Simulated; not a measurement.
# LaSiO: what a guessed cell relaxes into, part 2 of 3

Aim: relax a trial structure of LaSiO and see where it ends.

DFT PBE, scalar-relativistic, plane waves, PAW.

## (4) Full relaxation

The end of the coarse run is made exact in the group found at a tolerance of 0.06 Å and reduced to its primitive cell.

input.yaml

```yaml
crystal:
  lattice:
    - [3.433678691, 0.0, 0.0]
    - [0.0, 3.932545269, 0.0]
    - [0.0, 0.0, 4.0006551681]
  atoms:
    - { symbol: La, position: [0.0, 0.0, 0.0] }
    - { symbol: Si, position: [0.5, 0.5, 0.5] }
    - { symbol: O, position: [0.5, 0.5, 0.0] }
basis:
  ecutwfc: 420
kpoints:
  mp_grid: { grid: [14, 12, 12] }
hamiltonian:
  xc: pbe
scf:
  occupations: { method: gaussian, width: 0.1 }
output:
  forces: true
  stress: true
  eigenvalues: true
  write_density: true
  write_potential: true
  elf: true
  volumetric_format: npy
relax:
  adjacent_minimum: "off"
  f_tol: 0.01
  max_steps: 80
  cell: { stress_tol: 0.05 }
```

Run with:

```bash
$ dft run input.yaml --threads 1 --pin off --max-ram 2560MiB --backend cpu --events-out ev --progress --plain --runs-dir out
```

Log:

```text
Warning: RAYON_NUM_THREADS=1 ignored (pool sized by the plan → 1); use --threads N
[... 10 set-up lines as earlier in the session ...]
Crystal: 3 atoms, lattice volume = 54.021 Å³
Basis set: ecut = 420 eV, 1059 PW (Γ), exchange–correlation on 48×54×54 points (8 copies of the dense FFT grid, shifted against one another)
Bands: 15, of which v1, the nominal top of the filled ones, is band 11 counted from 1 (10 counted from 0)
[... 1 set-up line as earlier in the session ...]
Space group: Pmmm (ITA 47), of the structure as read, at distance tolerance 3.8e-5 Å
k-points: 392 of 2016
[... 10 set-up lines as earlier in the session ...]
SCF iter   1: F=—  HF=-7455.413673 eV  |F-HF|=—  |Δ(HF+E_count)|=         —  Δρ=5.53e-3  dr2=2.01e-2  ethr=1.77e-3  ⟨swp⟩=4.2  Hψ=29608  notcnv=0
preconditioner: auto → Kerker (q_TF=auto, 2.331 Å⁻¹)  [metal: Δε(μ)=0.001 eV  Ē_g=11.754 eV  σ=0.100 eV  W_gap=0.01  n_scr=10 (ndim 8)  ℏωp=22.0 eV  f_vac=0.000  D(μ)=1.54/eV (n_scr^D=10)]
SCF iter   2: F=—  HF=-7455.410390 eV  |F-HF|=—  |Δ(HF+E_count)|=   3.28e-3  Δρ=3.07e-3  dr2=4.92e-3  ethr=9.57e-5  ⟨swp⟩=2.5  Hψ=12086  notcnv=0  defer=98
SCF iter   3: F=—  HF=-7455.409665 eV  |F-HF|=—  |Δ(HF+E_count)|=   7.25e-4  Δρ=1.54e-3  dr2=1.91e-3  ethr=2.34e-5  ⟨swp⟩=2.4  Hψ=9295  notcnv=0  defer=98
SCF iter   4: F=—  HF=-7455.409292 eV  |F-HF|=—  |Δ(HF+E_count)|=   3.73e-4  Δρ=4.27e-4  dr2=1.31e-4  ethr=9.09e-6  ⟨swp⟩=2.0  Hψ=7704  notcnv=0  defer=98
SCF iter   5: F=—  HF=-7455.409268 eV  |F-HF|=—  |Δ(HF+E_count)|=   2.47e-5  Δρ=1.06e-4  dr2=9.57e-6  ethr=6.24e-7  ⟨swp⟩=2.7  Hψ=9744  notcnv=0  defer=98
SCF iter   6: F=—  HF=-7455.409374 eV  |F-HF|=—  |Δ(HF+E_count)|=   1.07e-4  Δρ=2.49e-5  dr2=4.08e-7  ethr=4.56e-8  ⟨swp⟩=2.9  Hψ=9572  notcnv=0  defer=98
SCF iter   7: F=-7455.409374 eV  HF=-7455.409374 eV  |F-HF|=5.99e-9  |Δ(HF+E_count)|=   3.14e-8  Δρ=5.15e-6  dr2=1.99e-8  ethr=4.76e-10  ⟨swp⟩=10.5  Hψ=42989  notcnv=0
SCF 1 converged in 7 iterations: F = -7455.409374 eV  dr2 = 1.99e-8
relax step   1: F+E_penalty+E_count = -7455.40937423 eV  Δ(F+E_penalty+E_count) = +0.000e0 eV  max|allowed force component| = 1.052e-30 eV/Å  Δτ_max = 0.0000 Å  P = +0.056 GPa  Ω = 54.021 Å³  (7 SCF iters, dr2 threshold 1.00e-7 eV, accepted)
Crystal: 3 atoms, lattice volume = 53.933 Å³
[... 2 set-up lines as earlier in the session ...]
iter 1 solved again at ethr=1.70e-5 eV; its pass at ethr=3.10e-3 eV (dr2=3.58e-3 eV) is discarded
SCF iter   1: F=—  HF=-7455.413908 eV  |F-HF|=—  |Δ(HF+E_count)|=         —  Δρ=1.91e-3  dr2=3.63e-3  ethr=1.70e-5  ⟨swp⟩=1.2  Hψ=50065  notcnv=0
preconditioner: auto → Kerker (q_TF=auto, 2.331 Å⁻¹)  [metal: Δε(μ)=0.008 eV  Ē_g=11.689 eV  σ=0.100 eV  W_gap=0.04  n_scr=10 (ndim 8)  ℏωp=22.0 eV  f_vac=0.000  D(μ)=1.52/eV (n_scr^D=10)]
SCF iter   2: F=—  HF=-7455.413269 eV  |F-HF|=—  |Δ(HF+E_count)|=   6.39e-4  Δρ=1.16e-3  dr2=1.45e-3  ethr=1.70e-5  ⟨swp⟩=1.1  Hψ=5944  notcnv=0
SCF iter   3: F=—  HF=-7455.412890 eV  |F-HF|=—  |Δ(HF+E_count)|=   3.79e-4  Δρ=8.38e-4  dr2=3.84e-4  ethr=6.92e-6  ⟨swp⟩=2.2  Hψ=8591  notcnv=0
SCF iter   4: F=—  HF=-7455.412802 eV  |F-HF|=—  |Δ(HF+E_count)|=   8.79e-5  Δρ=1.74e-4  dr2=1.64e-5  ethr=1.83e-6  ⟨swp⟩=2.0  Hψ=8459  notcnv=0
SCF iter   5: F=—  HF=-7455.412922 eV  |F-HF|=—  |Δ(HF+E_count)|=   1.19e-4  Δρ=4.40e-5  dr2=1.09e-6  ethr=7.79e-8  ⟨swp⟩=2.5  Hψ=9555  notcnv=0
SCF iter   6: F=-7455.412922 eV  HF=-7455.412922 eV  |F-HF|=1.24e-8  |Δ(HF+E_count)|=   1.89e-7  Δρ=1.03e-5  dr2=5.51e-8  ethr=1.43e-9  ⟨swp⟩=10.6  Hψ=48340  notcnv=0
SCF 2 converged in 6 iterations: F = -7455.412922 eV  dr2 = 5.51e-8
relax step   2: F+E_penalty+E_count = -7455.41292180 eV  Δ(F+E_penalty+E_count) = -3.548e-3 eV  max|allowed force component| = 1.735e-29 eV/Å  Δτ_max = 0.0000 Å  P = +0.611 GPa  Ω = 53.933 Å³  energy of the carried Pulay correction = +1.168e-4 eV  (6 SCF iters, dr2 threshold 3.00e-7 eV, accepted)
Crystal: 3 atoms, lattice volume = 54.652 Å³
iter 1 solved again at ethr=1.37e-5 eV; its pass at ethr=3.10e-3 eV (dr2=2.88e-3 eV) is discarded
SCF iter   1: F=—  HF=-7455.414295 eV  |F-HF|=—  |Δ(HF+E_count)|=         —  Δρ=1.57e-3  dr2=2.95e-3  ethr=1.37e-5  ⟨swp⟩=1.8  Hψ=51382  notcnv=0
preconditioner: auto → Kerker (q_TF=auto, 2.326 Å⁻¹)  [metal: Δε(μ)=0.007 eV  Ē_g=11.650 eV  σ=0.100 eV  W_gap=0.04  n_scr=10 (ndim 8)  ℏωp=21.9 eV  f_vac=0.000  D(μ)=1.48/eV (n_scr^D=6)]
SCF iter   2: F=—  HF=-7455.413742 eV  |F-HF|=—  |Δ(HF+E_count)|=   5.53e-4  Δρ=1.00e-3  dr2=9.67e-4  ethr=1.37e-5  ⟨swp⟩=2.1  Hψ=7138  notcnv=0
SCF iter   3: F=—  HF=-7455.413496 eV  |F-HF|=—  |Δ(HF+E_count)|=   2.46e-4  Δρ=6.81e-4  dr2=4.11e-4  ethr=4.60e-6  ⟨swp⟩=2.2  Hψ=8484  notcnv=0
SCF iter   4: F=—  HF=-7455.413390 eV  |F-HF|=—  |Δ(HF+E_count)|=   1.05e-4  Δρ=1.45e-4  dr2=1.52e-5  ethr=1.96e-6  ⟨swp⟩=2.0  Hψ=7875  notcnv=0
SCF iter   5: F=—  HF=-7455.413525 eV  |F-HF|=—  |Δ(HF+E_count)|=   1.35e-4  Δρ=3.55e-5  dr2=7.81e-7  ethr=7.25e-8  ⟨swp⟩=2.3  Hψ=9313  notcnv=0
SCF iter   6: F=-7455.413525 eV  HF=-7455.413525 eV  |F-HF|=6.83e-9  |Δ(HF+E_count)|=   1.78e-7  Δρ=8.57e-6  dr2=3.55e-8  ethr=1.43e-9  ⟨swp⟩=11.1  Hψ=49553  notcnv=0
SCF 3 converged in 6 iterations: F = -7455.413525 eV  dr2 = 3.55e-8
relax step   3: F+E_penalty+E_count = -7455.41352485 eV  Δ(F+E_penalty+E_count) = -6.030e-4 eV  max|allowed force component| = 8.677e-30 eV/Å  Δτ_max = 0.0000 Å  P = -0.421 GPa  Ω = 54.652 Å³  energy of the carried Pulay correction = -8.529e-4 eV  (6 SCF iters, dr2 threshold 3.00e-7 eV, accepted)
Crystal: 3 atoms, lattice volume = 54.438 Å³
Basis set: ecut = 420 eV, 1051 PW (Γ), exchange–correlation on 48×54×54 points (8 copies of the dense FFT grid, shifted against one another)
iter 1 solved again at ethr=5.95e-7 eV; its pass at ethr=3.10e-3 eV (dr2=1.25e-4 eV) is discarded
SCF iter   1: F=—  HF=-7455.414256 eV  |F-HF|=—  |Δ(HF+E_count)|=         —  Δρ=3.47e-4  dr2=1.37e-4  ethr=5.95e-7  ⟨swp⟩=2.2  Hψ=49670  notcnv=0
preconditioner: auto → Kerker (q_TF=auto, 2.328 Å⁻¹)  [metal: Δε(μ)=0.005 eV  Ē_g=11.644 eV  σ=0.100 eV  W_gap=0.03  n_scr=10 (ndim 8)  ℏωp=21.9 eV  f_vac=0.000  D(μ)=1.47/eV (n_scr^D=6)]
SCF iter   2: F=—  HF=-7455.414363 eV  |F-HF|=—  |Δ(HF+E_count)|=   1.06e-4  Δρ=2.05e-4  dr2=4.47e-5  ethr=5.95e-7  ⟨swp⟩=1.4  Hψ=6042  notcnv=0
SCF iter   3: F=—  HF=-7455.414351 eV  |F-HF|=—  |Δ(HF+E_count)|=   1.21e-5  Δρ=9.75e-5  dr2=5.06e-6  ethr=2.13e-7  ⟨swp⟩=2.2  Hψ=8419  notcnv=0
SCF iter   4: F=—  HF=-7455.414350 eV  |F-HF|=—  |Δ(HF+E_count)|=   9.50e-7  Δρ=3.18e-5  dr2=7.11e-7  ethr=2.41e-8  ⟨swp⟩=2.0  Hψ=8943  notcnv=0
SCF iter   5: F=-7455.414350 eV  HF=-7455.414350 eV  |F-HF|=1.61e-8  |Δ(HF+E_count)|=   9.53e-8  Δρ=9.28e-6  dr2=7.14e-8  ethr=1.43e-9  ⟨swp⟩=10.3  Hψ=47351  notcnv=0
SCF 4 converged in 5 iterations: F = -7455.414350 eV  dr2 = 7.14e-8
relax step   4: F+E_penalty+E_count = -7455.41434962 eV  Δ(F+E_penalty+E_count) = -8.248e-4 eV  max|allowed force component| = 1.125e-28 eV/Å  Δτ_max = 0.0000 Å  P = -0.042 GPa  Ω = 54.438 Å³  energy of the carried Pulay correction = -5.473e-4 eV  (5 SCF iters, dr2 threshold 3.00e-7 eV, accepted)
Crystal: 3 atoms, lattice volume = 54.423 Å³
iter 1 solved again at ethr=8.43e-8 eV; its pass at ethr=3.10e-3 eV (dr2=1.77e-5 eV) is discarded
SCF iter   1: F=—  HF=-7455.414279 eV  |F-HF|=—  |Δ(HF+E_count)|=         —  Δρ=1.34e-4  dr2=2.16e-5  ethr=8.43e-8  ⟨swp⟩=2.2  Hψ=49031  notcnv=0
preconditioner: auto → Kerker (q_TF=auto, 2.328 Å⁻¹)  [metal: Δε(μ)=0.005 eV  Ē_g=11.647 eV  σ=0.100 eV  W_gap=0.03  n_scr=10 (ndim 8)  ℏωp=21.9 eV  f_vac=0.000  D(μ)=1.46/eV (n_scr^D=6)]
SCF iter   2: F=—  HF=-7455.414408 eV  |F-HF|=—  |Δ(HF+E_count)|=   1.29e-4  Δρ=8.37e-5  dr2=8.42e-6  ethr=8.43e-8  ⟨swp⟩=1.9  Hψ=8483  notcnv=0
SCF iter   3: F=—  HF=-7455.414406 eV  |F-HF|=—  |Δ(HF+E_count)|=   2.38e-6  Δρ=5.70e-5  dr2=2.11e-6  ethr=4.01e-8  ⟨swp⟩=2.6  Hψ=9299  notcnv=0
SCF iter   4: F=—  HF=-7455.414405 eV  |F-HF|=—  |Δ(HF+E_count)|=   4.56e-7  Δρ=1.43e-5  dr2=1.17e-7  ethr=1.01e-8  ⟨swp⟩=2.0  Hψ=8044  notcnv=0
SCF iter   5: F=-7455.414405 eV  HF=-7455.414405 eV  |F-HF|=5.18e-10  |Δ(HF+E_count)|=   1.44e-8  Δρ=2.86e-6  dr2=4.78e-9  ethr=1.58e-10  ⟨swp⟩=8.6  Hψ=38462  notcnv=0
SCF 5 converged in 5 iterations: F = -7455.414405 eV  dr2 = 4.78e-9
relax step   5: F+E_penalty+E_count = -7455.41440546 eV  Δ(F+E_penalty+E_count) = -5.584e-5 eV  max|allowed force component| = 2.386e-29 eV/Å  Δτ_max = 0.0000 Å  P = -0.004 GPa  Ω = 54.423 Å³  energy of the carried Pulay correction = -5.212e-4 eV  (5 SCF iters, dr2 threshold 3.31e-8 eV, accepted)
Basis set: ecut = 420 eV, 1051 PW (Γ), exchange–correlation on 48×54×60 points (8 copies of the dense FFT grid, shifted against one another)
Initial wavefunctions: pseudopotential atomic-orbital guess (no wavefunctions were taken with the density)
iter 1 solved again at ethr=8.30e-9 eV; its pass at ethr=3.10e-3 eV (dr2=1.74e-6 eV) is discarded
SCF iter   1: F=—  HF=-7455.415369 eV  |F-HF|=—  |Δ(HF+E_count)|=         —  Δρ=1.40e-4  dr2=1.17e-6  ethr=8.30e-9  ⟨swp⟩=4.0  Hψ=52512  notcnv=0
preconditioner: auto → Kerker (q_TF=auto, 2.328 Å⁻¹)  [metal: Δε(μ)=0.006 eV  Ē_g=11.646 eV  σ=0.100 eV  W_gap=0.03  n_scr=10 (ndim 8)  ℏωp=21.9 eV  f_vac=0.000  D(μ)=1.46/eV (n_scr^D=6)]
SCF iter   2: F=—  HF=-7455.415430 eV  |F-HF|=—  |Δ(HF+E_count)|=   6.06e-5  Δρ=7.21e-5  dr2=3.27e-7  ethr=5.55e-9  ⟨swp⟩=2.0  Hψ=9200  notcnv=0
SCF iter   3: F=—  HF=-7455.415434 eV  |F-HF|=—  |Δ(HF+E_count)|=   3.92e-6  Δρ=1.94e-5  dr2=7.76e-8  ethr=1.56e-9  ⟨swp⟩=2.0  Hψ=9452  notcnv=0
SCF iter   4: F=—  HF=-7455.415434 eV  |F-HF|=—  |Δ(HF+E_count)|=   1.29e-7  Δρ=1.61e-6  dr2=5.42e-10  ethr=3.69e-10  ⟨swp⟩=2.0  Hψ=9428  notcnv=0
SCF iter   5: F=—  HF=-7455.415434 eV  |F-HF|=—  |Δ(HF+E_count)|=   1.28e-9  Δρ=3.32e-7  dr2=5.60e-11  ethr=2.58e-12  ⟨swp⟩=2.0  Hψ=9462  notcnv=0
SCF iter   6: F=-7455.415434 eV  HF=-7455.415434 eV  |F-HF|=2.73e-12  |Δ(HF+E_count)|=  2.09e-11  Δρ=9.74e-8  dr2=6.31e-12  ethr=1.00e-12  ⟨swp⟩=5.7  Hψ=24674  notcnv=0
SCF 6 converged in 6 iterations: F = -7455.415434 eV  dr2 = 6.31e-12
relax step   6: F+E_penalty+E_count = -7455.41543372 eV  Δ(F+E_penalty+E_count) = -1.028e-3 eV  max|allowed force component| = 2.104e-29 eV/Å  Δτ_max = 0.0000 Å  P = +0.026 GPa  Ω = 54.423 Å³  stress off target by 8.10e-2 GPa  SCF on the basis re-selected at this cell (its energy is not comparable with the rows above)  (6 SCF iters)
basis re-selected at this cell: Δ(F+E_penalty+E_count) = -1.028e-3 eV, ΔP = +0.030 GPa vs the last step (what re-selecting the basis moved, of the pressure what is left beyond the Pulay correction that the steps carried, after the strain that the cell walked since its last selection, with what the two solves' SCF thresholds leave and, on support functions, any second-order correction that the steps lacked; it is no measure of the basis error at this ecutwfc). The dense FFT grid was sized anew with the basis: this SCF ran on 24×27×30 points, the steps before it on 24×27×27, so part of this shift can come from that change (see relax.cell in the input reference). This SCF's stress stands 8.10e-2 GPa from its target on what of the cell is left free (relax.cell.stress_tol is 5.00e-2 GPa) and its largest allowed force component is 2.10e-29 eV/Å (relax.f_tol is 1.00e-2 eV/Å): not within both, so this SCF does not close the relaxation
Crystal: 3 atoms, lattice volume = 54.463 Å³
Basis set: ecut = 420 eV, 1059 PW (Γ), exchange–correlation on 48×54×60 points (8 copies of the dense FFT grid, shifted against one another)
iter 1 solved again at ethr=3.86e-7 eV; its pass at ethr=3.10e-3 eV (dr2=8.11e-5 eV) is discarded
SCF iter   1: F=—  HF=-7455.415409 eV  |F-HF|=—  |Δ(HF+E_count)|=         —  Δρ=2.80e-4  dr2=8.07e-5  ethr=3.86e-7  ⟨swp⟩=2.3  Hψ=47267  notcnv=0
preconditioner: auto → Kerker (q_TF=auto, 2.328 Å⁻¹)  [metal: Δε(μ)=0.015 eV  Ē_g=11.644 eV  σ=0.100 eV  W_gap=0.09  n_scr=10 (ndim 8)  ℏωp=21.9 eV  f_vac=0.000  D(μ)=1.45/eV (n_scr^D=6)]
SCF iter   2: F=—  HF=-7455.415444 eV  |F-HF|=—  |Δ(HF+E_count)|=   3.54e-5  Δρ=1.72e-4  dr2=3.00e-5  ethr=3.84e-7  ⟨swp⟩=2.2  Hψ=7562  notcnv=0
SCF iter   3: F=—  HF=-7455.415437 eV  |F-HF|=—  |Δ(HF+E_count)|=   7.28e-6  Δρ=1.44e-4  dr2=1.32e-5  ethr=1.43e-7  ⟨swp⟩=2.1  Hψ=8908  notcnv=0
SCF iter   4: F=—  HF=-7455.415434 eV  |F-HF|=—  |Δ(HF+E_count)|=   3.30e-6  Δρ=2.52e-5  dr2=3.96e-7  ethr=6.29e-8  ⟨swp⟩=2.1  Hψ=8314  notcnv=0
SCF iter   5: F=—  HF=-7455.415434 eV  |F-HF|=—  |Δ(HF+E_count)|=   1.71e-8  Δρ=5.85e-6  dr2=1.68e-8  ethr=1.89e-9  ⟨swp⟩=2.5  Hψ=9646  notcnv=0
SCF iter   6: F=-7455.415434 eV  HF=-7455.415434 eV  |F-HF|=2.24e-10  |Δ(HF+E_count)|=   6.78e-9  Δρ=1.28e-6  dr2=7.36e-10  ethr=7.81e-11  ⟨swp⟩=7.5  Hψ=33606  notcnv=0
SCF 7 converged in 6 iterations: F = -7455.415434 eV  dr2 = 7.36e-10
relax step   7: F+E_penalty+E_count = -7455.41543380 eV  Δ(F+E_penalty+E_count) = -7.617e-8 eV  max|allowed force component| = 2.127e-29 eV/Å  Δτ_max = 0.0000 Å  P = +0.011 GPa  Ω = 54.463 Å³  energy of the carried Pulay correction = -5.289e-5 eV  (6 SCF iters, dr2 threshold 1.64e-8 eV, accepted)
iter 1 solved again at ethr=4.12e-9 eV; its pass at ethr=3.10e-3 eV (dr2=8.66e-7 eV) is discarded
SCF iter   1: F=—  HF=-7455.415428 eV  |F-HF|=—  |Δ(HF+E_count)|=         —  Δρ=2.87e-5  dr2=1.69e-8  ethr=4.12e-9  ⟨swp⟩=4.2  Hψ=53804  notcnv=0
preconditioner: auto → Kerker (q_TF=auto, 2.328 Å⁻¹)  [metal: Δε(μ)=0.017 eV  Ē_g=11.642 eV  σ=0.100 eV  W_gap=0.10  n_scr=10 (ndim 8)  ℏωp=21.9 eV  f_vac=0.000  D(μ)=1.45/eV (n_scr^D=6)]
SCF iter   2: F=—  HF=-7455.415480 eV  |F-HF|=—  |Δ(HF+E_count)|=   5.19e-5  Δρ=1.48e-5  dr2=5.07e-9  ethr=8.06e-11  ⟨swp⟩=2.0  Hψ=10059  notcnv=0
SCF iter   3: F=—  HF=-7455.415481 eV  |F-HF|=—  |Δ(HF+E_count)|=   5.93e-7  Δρ=9.14e-7  dr2=1.24e-10  ethr=2.41e-11  ⟨swp⟩=2.0  Hψ=9232  notcnv=0
SCF iter   4: F=—  HF=-7455.415481 eV  |F-HF|=—  |Δ(HF+E_count)|=   1.19e-9  Δρ=3.53e-7  dr2=3.60e-11  ethr=1.00e-12  ⟨swp⟩=6.1  Hψ=26679  notcnv=0
SCF iter   5: F=-7455.415481 eV  HF=-7455.415481 eV  |F-HF|=0.00e0  |Δ(HF+E_count)|=  3.18e-11  Δρ=7.01e-8  dr2=4.57e-12  ethr=1.00e-12  ⟨swp⟩=5.3  Hψ=24139  notcnv=0
SCF 8 converged in 5 iterations: F = -7455.415481 eV  dr2 = 4.57e-12
relax step   8: F+E_penalty+E_count = -7455.41548097 eV  Δ(F+E_penalty+E_count) = -4.717e-5 eV  max|allowed force component| = 2.176e-29 eV/Å  Δτ_max = 0.0000 Å  P = +0.011 GPa  Ω = 54.463 Å³  stress off target by 2.36e-2 GPa  SCF on the basis re-selected at this cell (its energy is not comparable with the rows above)  (5 SCF iters)
basis re-selected at this cell: Δ(F+E_penalty+E_count) = -4.717e-5 eV, ΔP = +0.000 GPa vs the last step (what re-selecting the basis moved, of the pressure what is left beyond the Pulay correction that the steps carried, after the strain that the cell walked since its last selection, with what the two solves' SCF thresholds leave and, on support functions, any second-order correction that the steps lacked; it is no measure of the basis error at this ecutwfc). This SCF's stress stands 2.36e-2 GPa from its target on what of the cell is left free (relax.cell.stress_tol is 5.00e-2 GPa) and its largest allowed force component is 2.18e-29 eV/Å (relax.f_tol is 1.00e-2 eV/Å): within both
SCF converged after 5 iterations
Free energy (F): -7455.415481 eV
Harris-Foulkes:  -7455.415481 eV  (|F-HF|=0.00e0)
Internal energy: -7455.408224 eV  (E = F + TS)
E sigma→0 (E₀):  -7455.411853 eV
Entropy (-TS):   -0.007257 eV (-2.419 meV/atom)
Fermi energy:    11.831849 eV
--- Per-component energies (eV) ---
  E_band       = -10.131562
  E_kinetic    = 407.828072
  E_local      = -732.866527  (includes V_loc(G=0)·N_el)
  E_nonlocal   = 170.196606
  E_hartree    = 268.020154
  E_xc         = -269.197992
  E_vxc        = -289.668719  (∫ρ·V_xc dr)
  E_paw        = -6087.057734  (= ΣΔE_a)
  E_vpaw       = -101.663677  (= ΣTr[D̂ρ^β])
  E_aug_tail   = 0.002408  (compensation charges beyond the density's cutoff)
  E_ewald      = -1212.333212
  E_smearing   = -0.007257  (= −TS)
  E_closure    = 0.000000  (closes the sum)
  Σ components = -7455.415481   (vs F -7455.415481, Δ=0.00e0)
--- Forces (eV/Å), atoms counted from 1 ---
  atom   1  La     0.00000000     0.00000000     0.00000000
  atom   2  Si    -0.00000000    -0.00000000     0.00000000
  atom   3  O     -0.00000000    -0.00000000     0.00000000
  max |Σ_I F_I| component: 2.94e-29 eV/Å
--- Stress (GPa, compression-positive) ---
        0.023628       0.000000      -0.000000
        0.000000      -0.002775      -0.000000
       -0.000000      -0.000000       0.012897
  P = ⅓ Tr σ = 0.0113 GPa (0.113 kbar)
--- Band table (eV; the first three rows and the last of 392) ---
  k-point 0: bands = ["-21.2053", "-8.3407", "-4.8314", "-4.7616", "-4.4488", "4.4736", "4.5149", "6.8825", "6.9598", "10.4690", "12.7070", "13.3330", "13.3878", "13.4808", "13.8543"]
  k-point 1: bands = ["-21.2033", "-8.3333", "-4.8280", "-4.8002", "-4.4462", "3.8391", "5.2680", "6.8912", "6.9678", "10.5023", "12.5105", "13.3391", "13.3932", "13.4645", "13.8484"]
  k-point 2: bands = ["-21.1979", "-8.3128", "-4.9038", "-4.8189", "-4.4391", "3.2975", "6.1587", "6.9162", "6.9904", "10.5980", "12.0446", "13.1671", "13.3957", "13.5311", "13.8330"]
  k-point 391: bands = ["-20.9436", "-8.3466", "-5.7372", "-5.2840", "-4.8422", "2.5547", "7.2947", "7.3720", "8.0384", "8.1279", "11.4589", "13.5431", "13.6653", "13.7591", "13.9068"]
--- Relaxed structure (6 steps of the walk, 6 accepted, 2 SCFs on fresh bases) ---
  F+E_penalty+E_count = -7455.41548097 eV   max|allowed force component| = 2.176e-29 eV/Å   (the final SCF, on the basis selected at the relaxed cell)
  cell:  # Å, volume = 54.4633 Å³
    - [3.49816488822524, 0.0, 0.0]
    - [0.0, 3.8419312571880146, 0.0]
    - [0.0, 0.0, 4.052414406977992]
  atoms:
    - { symbol: La, position: [4.2067053684331664e-35, 0.0, 0.0] }
    - { symbol: Si, position: [0.49999999999999994, 0.5, 0.49999999999999994] }
    - { symbol: O, position: [0.49999999999999994, 0.5, 0.0] }
```

It took 6.4 min on 1 thread of Intel Xeon at 2.50GHz (Skylake/Cascade Lake), shared host; peak memory 0.62 GiB.

Step by step:

```
step  energy from step 1 (eV/cell)  largest force component (eV/Å)  pressure (GPa)  volume (Å³)
   1                        0.0000                          0.0000            0.06        54.02
   2                       -0.0035                          0.0000            0.61        53.93
   3                       -0.0042                          0.0000           -0.42        54.65
   4                       -0.0050                          0.0000           -0.04        54.44
   5                       -0.0050                          0.0000            0.00        54.42
   6                       -0.0061                          0.0000            0.03        54.42
   7                       -0.0061                          0.0000            0.01        54.46
   8                       -0.0061                          0.0000            0.01        54.46
```

Step 1 is the start. Steps 6, 8 each repeat the geometry before them on a plane-wave basis chosen anew, so the energy can jump there without any move.

|  | before | after | change |
| --- | --- | --- | --- |
| a (Å) | 3.434 | 3.498 | +1.9 % |
| b (Å) | 3.933 | 3.842 | -2.3 % |
| c (Å) | 4.001 | 4.052 | +1.3 % |
| volume (Å³/atom) | 18.01 | 18.15 | +0.8 % |
| shortest distance (Å) | 2.000 | 2.026 | +1.3 % |
| space group (0.01 Å) | Pmmm | Pmmm | same |

Forces and stress were held to the start's 8 operations: a distortion of lower symmetry was not tested.

Density in a lattice plane of the grid's cell (edges 3.50 and 4.05 Å, at 0.500 of the third edge), which holds Si and O.

Ten even steps from ' ' (0.05 e/Å³) to '@' (7.67 e/Å³):
```
            ..--++##%%##++--..          
              ..--==++==--..            
                ..::::::..              
                  ......                
                                        
                                        
                                        
                                        
                                        
                                        
                                        
                                        
                                        
                                        
                                        
                  ......                
                ..::::::..              
              ..--==++==--..            
            ..--++##%%##++--..          
            ..--**@@@@@@**--..          
```
Columns run along the first of these edges and rows up along the second, over one cell in 20 and 20 even steps from the bottom left corner. Atoms in the plane (fractional): Si at (0.50, 0.50), O at (0.50, 0.00).

ELF in the same plane.

Values, 12 rows by 10 columns:
```
0.05 0.09 0.39 0.75 0.78 0.64 0.78 0.75 0.39 0.09
0.06 0.09 0.21 0.48 0.70 0.76 0.70 0.48 0.21 0.09
0.15 0.17 0.21 0.28 0.42 0.52 0.42 0.28 0.21 0.17
0.33 0.40 0.51 0.51 0.42 0.40 0.42 0.51 0.51 0.40
0.46 0.61 0.78 0.70 0.40 0.36 0.40 0.70 0.78 0.61
0.51 0.67 0.85 0.77 0.52 0.70 0.52 0.77 0.85 0.67
0.46 0.61 0.78 0.70 0.40 0.36 0.40 0.70 0.78 0.61
0.33 0.40 0.51 0.51 0.42 0.40 0.42 0.51 0.51 0.40
0.15 0.17 0.21 0.28 0.42 0.52 0.42 0.28 0.21 0.17
0.06 0.09 0.21 0.48 0.70 0.76 0.70 0.48 0.21 0.09
0.05 0.09 0.39 0.75 0.78 0.64 0.78 0.75 0.39 0.09
0.04 0.11 0.50 0.81 0.68 0.24 0.68 0.81 0.50 0.11
```
Columns run along the first of these edges and rows up along the second, over one cell in 10 and 12 even steps from the bottom left corner. Atoms in the plane (fractional): Si at (0.50, 0.50), O at (0.50, 0.00).

Both are smooth fields of the valence electrons: close to the nuclei they are not physical.

The highest ELF values outside the cores: 0.91 beside Si, off the lines to its neighbours, 1.0 Å from Si; 0.83 in the shell around O, 0.6 Å from O.

[end of part 2 of 3]
